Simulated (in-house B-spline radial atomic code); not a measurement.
**Bh²⁴⁺: binding energies from hole states**

Aim: binding energies of the shells of Bh²⁴⁺, from runs with electrons taken out, set against the orbital energies of the parent.

The numbers are computed with in-house B-spline radial atomic code version 1 (Dirac-Hartree-Fock, average of configuration, Fermi nucleus, basis-set limit), except any that are marked as measured or tabulated.

**1. The system**

| Item | Value |
| --- | --- |
| element | bohrium (Z = 107) |
| charge | +24 |
| electrons | 83 |
| configuration | [Xe] 4f14 5d10 5f3 6s2 |
| Hamiltonian | Dirac-Coulomb |
| nucleus | Fermi, rms radius 5.973 fm |

Outer shells as boxes (Hund's rule):

[Xe] 4f14 5d10 5f3 6s2
```
[Xe] core
4f [↑↓][↑↓][↑↓][↑↓][↑↓][↑↓][↑↓]
5d [↑↓][↑↓][↑↓][↑↓][↑↓]
5f [↑ ][↑ ][↑ ][  ][  ][  ][  ]
6s [↑↓]
```

The boxes draw the filling by Hund's rule, which heavy ions in jj coupling don't follow; these runs average over all states of the configuration.

The configuration is taken from the isoelectronic series, and need not be the lowest at this charge.

Settings, as recorded:

```ini
Z = 107
electrons = 83.0
configuration = [Xe] 4f14 5d10 5f3 6s2
hamiltonian = dirac
method = hf
spin_polarised = False
nucleus = fermi
rms_radius = 5.973322202599964
mass_number = 270
atomic_mass = 270.133366
speed_of_light = 137.035999084
```

The reference is known from an earlier run: -41558.651582 hartree in all. Up to eight levels, counted from the top:

| orbital | occupation | energy (eV) | <r> (bohr) |
| --- | --- | --- | --- |
| 5s1/2 | 2 | -1227.72 | 0.4904 |
| 5p1/2 | 2 | -1123.44 | 0.5000 |
| 5p3/2 | 4 | -956.32 | 0.5695 |
| 5d3/2 | 4 | -797.76 | 0.5948 |
| 5d5/2 | 6 | -771.39 | 0.6150 |
| 6s1/2 | 2 | -593.44 | 0.8869 |
| 5f5/2 | 1.28571 | -590.23 | 0.6655 |
| 5f7/2 | 1.71429 | -584.36 | 0.6748 |

**2. The 5s hole**

The settings differ from step 1 so:

```diff
@@ -1,4 +1,4 @@
 Z = 107
-electrons = 83.0
-configuration = [Xe] 4f14 5d10 5f3 6s2
+electrons = 82.0
+configuration = 1s2 2s2 2p6 3s2 3p6 3d10 4s2 4p6 4d10 4f14 5s1 5p6 5d10 5f3 6s2
 hamiltonian = dirac
```

From the run's result record (rounded, not every field):

```text
{
  "status": "converged",
  "iterations": 9,
  "energy [hartree]": {"total": -41513.6320214, "kinetic": 56500.7813356, "nuclear": -110422.680494, "coulomb": 12995.7145562, "exact_exchange": -587.44741935},
  "breit [hartree]": {"gaunt": 73.94318, "retardation": -7.584981, "frequency_dependence": -2.075598},
  "qed [hartree]": {"self_energy": 68.18508, "uehling": -22.18786, "wichmann_kroll": 1.36226},
  "recoil [hartree]": 0.04328979,
  "total_with_corrections [hartree]": -41401.9466479,
  "orbitals [hartree, bohr; first row names the columns]": [
    ["name", "occ", "eps", "<r>"],
    ["1s1/2", 2.0, -6280.787, 0.010697],
    ["2s1/2", 2.0, -1275.9555, 0.043931],
    ["2p1/2", 2.0, -1238.0791, 0.034604],
    ["2p3/2", 4.0, -929.50588, 0.047076],
    ["3s1/2", 2.0, -358.92175, 0.11562],
    ["3p1/2", 2.0, -341.26444, 0.10749],
    ["3p3/2", 4.0, -266.82174, 0.12961],
    ["3d3/2", 4.0, -239.81796, 0.11091],
    ["3d5/2", 6.0, -226.46519, 0.11708],
    ["4s1/2", 2.0, -118.67496, 0.24822],
    ["4p1/2", 2.0, -110.26698, 0.24414],
    ["4p3/2", 4.0, -89.095825, 0.28366],
    ["4d3/2", 4.0, -76.025814, 0.27563],
    ["4d5/2", 6.0, -72.414158, 0.28655],
    ["4f5/2", 6.0, -55.236025, 0.26665],
    ["4f7/2", 8.0, -54.203211, 0.27174],
    ["5s1/2", 1.0, -46.749032, 0.49039],
    ["5p1/2", 2.0, -42.697636, 0.49781],
    ["5p3/2", 4.0, -36.495544, 0.56675],
    ["5d3/2", 4.0, -30.72853, 0.58989],
    ["5d5/2", 6.0, -29.739262, 0.60959],
    ["5f5/2", 1.2857, -23.057773, 0.65495],
    ["5f7/2", 1.7143, -22.831859, 0.66392],
    ["6s1/2", 2.0, -22.908241, 0.87491]
  ],
  "sum_r [bohr^k]": {"-1": 1032.544, "1": 24.6927, "2": 12.55549},
  "energy_minus_base [hartree]": 45.0195601,
  "energy_minus_base_with_corrections [hartree]": 44.8958802
}
```

Wall time 1 s (1 thread, shared host).

energy_minus_base is the energy less that of the reference run.

**3. The 5p1/2 hole**

In configurations, a minus sign after the shell means j = l − 1/2 and a plus sign j = l + 1/2; the count of electrons follows.

The settings differ from step 2 so:

```diff
@@ -2,3 +2,3 @@
 electrons = 82.0
-configuration = 1s2 2s2 2p6 3s2 3p6 3d10 4s2 4p6 4d10 4f14 5s1 5p6 5d10 5f3 6s2
+configuration = 1s2 2s2 2p6 3s2 3p6 3d10 4s2 4p6 4d10 4f14 5s2 5p-1 5p+4 5d10 5f3 6s2
 hamiltonian = dirac
```

Results of the run:

```text
{
  "status": "converged",
  "iterations": 9,
  "energy [hartree]": {"total": -41517.46266, "kinetic": 56506.4953246, "nuclear": -110432.97384, "coulomb": 12996.8251725, "exact_exchange": -587.809317418},
  "breit [hartree]": {"gaunt": 73.90388, "retardation": -7.583137, "frequency_dependence": -2.07824},
  "qed [hartree]": {"self_energy": 68.25571, "uehling": -22.21145, "wichmann_kroll": 1.363428},
  "recoil [hartree]": 0.04341726,
  "total_with_corrections [hartree]": -41405.7690622,
  "orbitals [hartree, bohr; first row names the columns]": [
    ["name", "occ", "eps", "<r>"],
    ["1s1/2", 2.0, -6280.854, 0.010697],
    ["2s1/2", 2.0, -1275.9828, 0.043929],
    ["2p1/2", 2.0, -1238.0543, 0.034604],
    ["2p3/2", 4.0, -929.51164, 0.047075],
    ["3s1/2", 2.0, -358.9346, 0.11561],
    ["3p1/2", 2.0, -341.21823, 0.10751],
    ["3p3/2", 4.0, -266.81125, 0.12961],
    ["3d3/2", 4.0, -239.79454, 0.11091],
    ["3d5/2", 6.0, -226.4509, 0.11708],
    ["4s1/2", 2.0, -118.70107, 0.24796],
    ["4p1/2", 2.0, -110.19715, 0.24442],
    ["4p3/2", 4.0, -89.091182, 0.28374],
    ["4d3/2", 4.0, -75.988711, 0.27556],
    ["4d5/2", 6.0, -72.402178, 0.2866],
    ["4f5/2", 6.0, -55.205919, 0.26661],
    ["4f7/2", 8.0, -54.185649, 0.27178],
    ["5s1/2", 2.0, -46.529317, 0.48858],
    ["5p1/2", 1.0, -42.892251, 0.49729],
    ["5p3/2", 4.0, -36.577411, 0.56614],
    ["5d3/2", 4.0, -30.629199, 0.59092],
    ["5d5/2", 6.0, -29.759392, 0.60931],
    ["5f5/2", 1.2857, -23.022386, 0.65581],
    ["5f7/2", 1.7143, -22.83588, 0.6638],
    ["6s1/2", 2.0, -22.926483, 0.87617]
  ],
  "sum_r [bohr^k]": {"-1": 1032.641, "1": 24.68503, "2": 12.54548},
  "energy_minus_base [hartree]": 41.1889215,
  "energy_minus_base_with_corrections [hartree]": 41.0734659
}
```

It took 1 s on 1 thread, shared host.

**4. The 5p3/2 hole**

The settings differ from step 3 so:

```diff
@@ -2,3 +2,3 @@
 electrons = 82.0
-configuration = 1s2 2s2 2p6 3s2 3p6 3d10 4s2 4p6 4d10 4f14 5s2 5p-1 5p+4 5d10 5f3 6s2
+configuration = 1s2 2s2 2p6 3s2 3p6 3d10 4s2 4p6 4d10 4f14 5s2 5p-2 5p+3 5d10 5f3 6s2
 hamiltonian = dirac
```

Results of the run:

```text
{
  "status": "converged",
  "iterations": 9,
  "energy [hartree]": {"total": -41523.5755654, "kinetic": 56532.946783, "nuclear": -110477.279926, "coulomb": 13008.8896717, "exact_exchange": -588.132093671},
  "breit [hartree]": {"gaunt": 73.96124, "retardation": -7.583553, "frequency_dependence": -2.065633},
  "qed [hartree]": {"self_energy": 68.26312, "uehling": -22.21979, "wichmann_kroll": 1.364029},
  "recoil [hartree]": 0.04331186,
  "total_with_corrections [hartree]": -41411.8128428,
  "orbitals [hartree, bohr; first row names the columns]": [
    ["name", "occ", "eps", "<r>"],
    ["1s1/2", 2.0, -6280.5359, 0.010697],
    ["2s1/2", 2.0, -1275.7678, 0.04393],
    ["2p1/2", 2.0, -1237.8711, 0.034604],
    ["2p3/2", 4.0, -929.29107, 0.047077],
    ["3s1/2", 2.0, -358.74686, 0.11562],
    ["3p1/2", 2.0, -341.07032, 0.10749],
    ["3p3/2", 4.0, -266.61608, 0.12963],
    ["3d3/2", 4.0, -239.62083, 0.11091],
    ["3d5/2", 6.0, -226.26459, 0.11708],
    ["4s1/2", 2.0, -118.53174, 0.24804],
    ["4p1/2", 2.0, -110.096, 0.24418],
    ["4p3/2", 4.0, -88.913414, 0.28419],
    ["4d3/2", 4.0, -75.857399, 0.27578],
    ["4d5/2", 6.0, -72.24117, 0.28671],
    ["4f5/2", 6.0, -55.062192, 0.26682],
    ["4f7/2", 8.0, -54.026441, 0.2719],
    ["5s1/2", 2.0, -46.468645, 0.48848],
    ["5p1/2", 2.0, -42.717531, 0.49795],
    ["5p3/2", 3.0, -36.531098, 0.56628],
    ["5d3/2", 4.0, -30.67164, 0.59053],
    ["5d5/2", 6.0, -29.62157, 0.61069],
    ["5f5/2", 1.2857, -23.002682, 0.65644],
    ["5f7/2", 1.7143, -22.756752, 0.66577],
    ["6s1/2", 2.0, -22.897933, 0.87745]
  ],
  "sum_r [bohr^k]": {"-1": 1033.055, "1": 24.63658, "2": 12.49066},
  "energy_minus_base [hartree]": 35.0760162,
  "energy_minus_base_with_corrections [hartree]": 35.0296853
}
```

Run time: 1 s. Hardware: 1 thread, shared host.

**5. The 5d3/2 hole**

The settings differ from step 4 so:

```diff
@@ -2,3 +2,3 @@
 electrons = 82.0
-configuration = 1s2 2s2 2p6 3s2 3p6 3d10 4s2 4p6 4d10 4f14 5s2 5p-2 5p+3 5d10 5f3 6s2
+configuration = 1s2 2s2 2p6 3s2 3p6 3d10 4s2 4p6 4d10 4f14 5s2 5p6 5d-3 5d+6 5f3 6s2
 hamiltonian = dirac
```

Results of the run:

```text
{
  "status": "converged",
  "iterations": 9,
  "energy [hartree]": {"total": -41529.3982346, "kinetic": 56539.4523459, "nuclear": -110492.563287, "coulomb": 13012.5548775, "exact_exchange": -588.842171474},
  "breit [hartree]": {"gaunt": 73.98599, "retardation": -7.59022, "frequency_dependence": -2.074286},
  "qed [hartree]": {"self_energy": 68.27615, "uehling": -22.21971, "wichmann_kroll": 1.364042},
  "recoil [hartree]": 0.04331492,
  "total_with_corrections [hartree]": -41417.6129558,
  "orbitals [hartree, bohr; first row names the columns]": [
    ["name", "occ", "eps", "<r>"],
    ["1s1/2", 2.0, -6280.4159, 0.010697],
    ["2s1/2", 2.0, -1275.7161, 0.04393],
    ["2p1/2", 2.0, -1237.7874, 0.034604],
    ["2p3/2", 4.0, -929.25558, 0.047076],
    ["3s1/2", 2.0, -358.70947, 0.11561],
    ["3p1/2", 2.0, -341.02025, 0.10749],
    ["3p3/2", 4.0, -266.5858, 0.12961],
    ["3d3/2", 4.0, -239.55959, 0.11092],
    ["3d5/2", 6.0, -226.22849, 0.11708],
    ["4s1/2", 2.0, -118.50004, 0.24801],
    ["4p1/2", 2.0, -110.03166, 0.24422],
    ["4p3/2", 4.0, -88.895491, 0.28387],
    ["4d3/2", 4.0, -75.777187, 0.27618],
    ["4d5/2", 6.0, -72.205713, 0.28674],
    ["4f5/2", 6.0, -55.002736, 0.26681],
    ["4f7/2", 8.0, -53.984257, 0.27195],
    ["5s1/2", 2.0, -46.525962, 0.48883],
    ["5p1/2", 2.0, -42.596732, 0.49784],
    ["5p3/2", 4.0, -36.49747, 0.56675],
    ["5d3/2", 3.0, -30.650971, 0.59042],
    ["5d5/2", 6.0, -29.680278, 0.61042],
    ["5f5/2", 1.2857, -22.90423, 0.65785],
    ["5f7/2", 1.7143, -22.766292, 0.6658],
    ["6s1/2", 2.0, -22.893714, 0.87745]
  ],
  "sum_r [bohr^k]": {"-1": 1033.198, "1": 24.61541, "2": 12.46062},
  "energy_minus_base [hartree]": 29.2533469,
  "energy_minus_base_with_corrections [hartree]": 29.2295722
}
```

It took 1 s on 1 thread, shared host.

**6. The 5d5/2 hole**

The settings differ from step 5 so:

```diff
@@ -2,3 +2,3 @@
 electrons = 82.0
-configuration = 1s2 2s2 2p6 3s2 3p6 3d10 4s2 4p6 4d10 4f14 5s2 5p6 5d-3 5d+6 5f3 6s2
+configuration = 1s2 2s2 2p6 3s2 3p6 3d10 4s2 4p6 4d10 4f14 5s2 5p6 5d-4 5d+5 5f3 6s2
 hamiltonian = dirac
```

Results of the run:

```text
{
  "status": "converged",
  "iterations": 9,
  "energy [hartree]": {"total": -41530.3603358, "kinetic": 56542.3471042, "nuclear": -110499.196185, "coulomb": 13015.4022123, "exact_exchange": -588.913467515},
  "breit [hartree]": {"gaunt": 73.99837, "retardation": -7.590186, "frequency_dependence": -2.073506},
  "qed [hartree]": {"self_energy": 68.27375, "uehling": -22.21954, "wichmann_kroll": 1.364032},
  "recoil [hartree]": 0.04331542,
  "total_with_corrections [hartree]": -41418.564101,
  "orbitals [hartree, bohr; first row names the columns]": [
    ["name", "occ", "eps", "<r>"],
    ["1s1/2", 2.0, -6280.3523, 0.010697],
    ["2s1/2", 2.0, -1275.6614, 0.043931],
    ["2p1/2", 2.0, -1237.7467, 0.034605],
    ["2p3/2", 4.0, -929.18985, 0.047077],
    ["3s1/2", 2.0, -358.66798, 0.11561],
    ["3p1/2", 2.0, -340.98411, 0.10749],
    ["3p3/2", 4.0, -266.5419, 0.12961],
    ["3d3/2", 4.0, -239.53974, 0.11091],
    ["3d5/2", 6.0, -226.1741, 0.11709],
    ["4s1/2", 2.0, -118.46297, 0.24802],
    ["4p1/2", 2.0, -110.01607, 0.24419],
    ["4p3/2", 4.0, -88.854024, 0.28389],
    ["4d3/2", 4.0, -75.77792, 0.27581],
    ["4d5/2", 6.0, -72.148123, 0.28714],
    ["4f5/2", 6.0, -54.980391, 0.26687],
    ["4f7/2", 8.0, -53.940724, 0.27195],
    ["5s1/2", 2.0, -46.505532, 0.4889],
    ["5p1/2", 2.0, -42.693334, 0.49829],
    ["5p3/2", 4.0, -36.416702, 0.56688],
    ["5d3/2", 4.0, -30.648946, 0.59091],
    ["5d5/2", 5.0, -29.653948, 0.61033],
    ["5f5/2", 1.2857, -22.971098, 0.65724],
    ["5f7/2", 1.7143, -22.691194, 0.66683],
    ["6s1/2", 2.0, -22.884846, 0.87775]
  ],
  "sum_r [bohr^k]": {"-1": 1033.26, "1": 24.60139, "2": 12.4419},
  "energy_minus_base [hartree]": 28.2912457,
  "energy_minus_base_with_corrections [hartree]": 28.2784271
}
```

Run time: 1.1 s. Hardware: 1 thread, shared host.

Radial density 4πr²n(r) and radial functions P(r) = rR(r):

| r (bohr) | 4πr²n | 5d5/2 | 5f7/2 |
| --- | --- | --- | --- |
| 0.00120 | 66.58 | 0.0001 | 0.0000 |
| 0.00181 | 98.57 | 0.0002 | 0.0000 |
| 0.00274 | 136.4 | 0.0006 | 0.0000 |
| 0.00414 | 170.4 | 0.0020 | 0.0000 |
| 0.00626 | 185.4 | 0.0061 | 0.0001 |
| 0.00946 | 173.1 | 0.0182 | 0.0004 |
| 0.0143 | 157.0 | 0.0509 | 0.0016 |
| 0.0216 | 180.8 | 0.1303 | 0.0068 |
| 0.0327 | 214.9 | 0.2934 | 0.0266 |
| 0.0494 | 185.4 | 0.5319 | 0.0908 |
| 0.0746 | 194.9 | 0.6614 | 0.2586 |
| 0.113 | 200.4 | 0.2773 | 0.5699 |
| 0.170 | 143.6 | -0.6093 | 0.8322 |
| 0.258 | 156.0 | -0.7972 | 0.5217 |
| 0.389 | 69.33 | 0.5620 | -0.5574 |
| 0.589 | 49.74 | 1.5408 | -1.3954 |
| 0.890 | 14.24 | 0.8135 | -0.9779 |
| 1.34 | 0.8597 | 0.1142 | -0.2271 |
| 2.03 | 0.002626 | 0.0025 | -0.0107 |
| 3.07 | 6.637e-08 | 0.0000 | 0.0000 |

Clear maxima of the radial density (full grid of the record): 0.0063, 0.033, 0.092, 0.21 bohr.

**7. The 5f hole**

The settings differ from step 6 so:

```diff
@@ -2,3 +2,3 @@
 electrons = 82.0
-configuration = 1s2 2s2 2p6 3s2 3p6 3d10 4s2 4p6 4d10 4f14 5s2 5p6 5d-4 5d+5 5f3 6s2
+configuration = 1s2 2s2 2p6 3s2 3p6 3d10 4s2 4p6 4d10 4f14 5s2 5p6 5d10 5f2 6s2
 hamiltonian = dirac
```

Results of the run:

```text
{
  "status": "converged",
  "iterations": 9,
  "energy [hartree]": {"total": -41537.1282832, "kinetic": 56549.1994914, "nuclear": -110519.743676, "coulomb": 13023.9899929, "exact_exchange": -590.574091757},
  "breit [hartree]": {"gaunt": 74.01912, "retardation": -7.594057, "frequency_dependence": -2.074024},
  "qed [hartree]": {"self_energy": 68.27466, "uehling": -22.21911, "wichmann_kroll": 1.364006},
  "recoil [hartree]": 0.04332157,
  "total_with_corrections [hartree]": -41425.3143686,
  "orbitals [hartree, bohr; first row names the columns]": [
    ["name", "occ", "eps", "<r>"],
    ["1s1/2", 2.0, -6280.1558, 0.010697],
    ["2s1/2", 2.0, -1275.4897, 0.043932],
    ["2p1/2", 2.0, -1237.5599, 0.034606],
    ["2p3/2", 4.0, -929.02885, 0.047078],
    ["3s1/2", 2.0, -358.56896, 0.11562],
    ["3p1/2", 2.0, -340.87642, 0.1075],
    ["3p3/2", 4.0, -266.44781, 0.12962],
    ["3d3/2", 4.0, -239.42628, 0.11092],
    ["3d5/2", 6.0, -226.07861, 0.11709],
    ["4s1/2", 2.0, -118.38463, 0.24802],
    ["4p1/2", 2.0, -109.93043, 0.2442],
    ["4p3/2", 4.0, -88.777271, 0.2839],
    ["4d3/2", 4.0, -75.690285, 0.27583],
    ["4d5/2", 6.0, -72.084241, 0.28678],
    ["4f5/2", 6.0, -54.891343, 0.26691],
    ["4f7/2", 8.0, -53.860255, 0.27202],
    ["5s1/2", 2.0, -46.471304, 0.48922],
    ["5p1/2", 2.0, -42.627071, 0.49852],
    ["5p3/2", 4.0, -36.434469, 0.5672],
    ["5d3/2", 4.0, -30.572101, 0.59138],
    ["5d5/2", 6.0, -29.589243, 0.61116],
    ["5f5/2", 0.85714, -22.926513, 0.65814],
    ["5f7/2", 1.1429, -22.704655, 0.66712],
    ["6s1/2", 2.0, -22.866696, 0.87821]
  ],
  "sum_r [bohr^k]": {"-1": 1033.452, "1": 24.55902, "2": 12.3755},
  "energy_minus_base [hartree]": 21.5232983,
  "energy_minus_base_with_corrections [hartree]": 21.5281595
}
```

Wall time 0.99 s (1 thread, shared host).

**8. The 6s hole**

The settings differ from step 7 so:

```diff
@@ -2,3 +2,3 @@
 electrons = 82.0
-configuration = 1s2 2s2 2p6 3s2 3p6 3d10 4s2 4p6 4d10 4f14 5s2 5p6 5d10 5f2 6s2
+configuration = 1s2 2s2 2p6 3s2 3p6 3d10 4s2 4p6 4d10 4f14 5s2 5p6 5d10 5f3 6s1
 hamiltonian = dirac
```

Results of the run:

```text
{
  "status": "converged",
  "iterations": 9,
  "energy [hartree]": {"total": -41536.859415, "kinetic": 56538.8080363, "nuclear": -110530.747539, "coulomb": 13045.3876832, "exact_exchange": -590.30759513},
  "breit [hartree]": {"gaunt": 73.99129, "retardation": -7.590988, "frequency_dependence": -2.074399},
  "qed [hartree]": {"self_energy": 68.23947, "uehling": -22.20704, "wichmann_kroll": 1.363329},
  "recoil [hartree]": 0.04330647,
  "total_with_corrections [hartree]": -41425.0944466,
  "orbitals [hartree, bohr; first row names the columns]": [
    ["name", "occ", "eps", "<r>"],
    ["1s1/2", 2.0, -6279.945, 0.010697],
    ["2s1/2", 2.0, -1275.2045, 0.043931],
    ["2p1/2", 2.0, -1237.2975, 0.034605],
    ["2p3/2", 4.0, -928.74638, 0.047077],
    ["3s1/2", 2.0, -358.23505, 0.11562],
    ["3p1/2", 2.0, -340.55504, 0.1075],
    ["3p3/2", 4.0, -266.12508, 0.12962],
    ["3d3/2", 4.0, -239.10825, 0.11092],
    ["3d5/2", 6.0, -225.75908, 0.11709],
    ["4s1/2", 2.0, -118.07122, 0.2481],
    ["4p1/2", 2.0, -109.62908, 0.24424],
    ["4p3/2", 4.0, -88.484776, 0.28396],
    ["4d3/2", 4.0, -75.400085, 0.27591],
    ["4d5/2", 6.0, -71.796175, 0.28688],
    ["4f5/2", 6.0, -54.602671, 0.26704],
    ["4f7/2", 8.0, -53.572714, 0.27215],
    ["5s1/2", 2.0, -46.210373, 0.49071],
    ["5p1/2", 2.0, -42.397716, 0.49928],
    ["5p3/2", 4.0, -36.229825, 0.56788],
    ["5d3/2", 4.0, -30.39866, 0.59271],
    ["5d5/2", 6.0, -29.421042, 0.61256],
    ["5f5/2", 1.2857, -22.748879, 0.66112],
    ["5f7/2", 1.7143, -22.529161, 0.6702],
    ["6s1/2", 1.0, -22.790676, 0.8802]
  ],
  "sum_r [bohr^k]": {"-1": 1033.554, "1": 24.37954, "2": 12.06676},
  "energy_minus_base [hartree]": 21.7921665,
  "energy_minus_base_with_corrections [hartree]": 21.7480815
}
```

Run time: 1 s. Hardware: 1 thread, shared host.

**9. Results**

| hole | ΔSCF (eV) | with Breit, QED, recoil (eV) | −ε of the parent (eV) | −ε less ΔSCF (eV) |
| --- | --- | --- | --- | --- |
| 5s | 1225.04 | 1221.68 | 1227.72 | 2.67 |
| 5p1/2 | 1120.81 | 1117.67 | 1123.44 | 2.63 |
| 5p3/2 | 954.47 | 953.21 | 956.32 | 1.86 |
| 5d3/2 | 796.02 | 795.38 | 797.76 | 1.74 |
| 5d5/2 | 769.84 | 769.50 | 771.39 | 1.55 |
| 5f | 585.68 | 585.81 | - | - |
| 6s | 593.00 | 591.80 | 593.44 | 0.45 |

What this shows: Relaxation of the remaining electrons brings each binding energy under −ε, by 2.7 eV for 5s and 0.45 eV for 6s. A dash stands where an open shell is averaged over j, so that no single parent level belongs to the hole. Values are for the free ion, measured from the vacuum level.
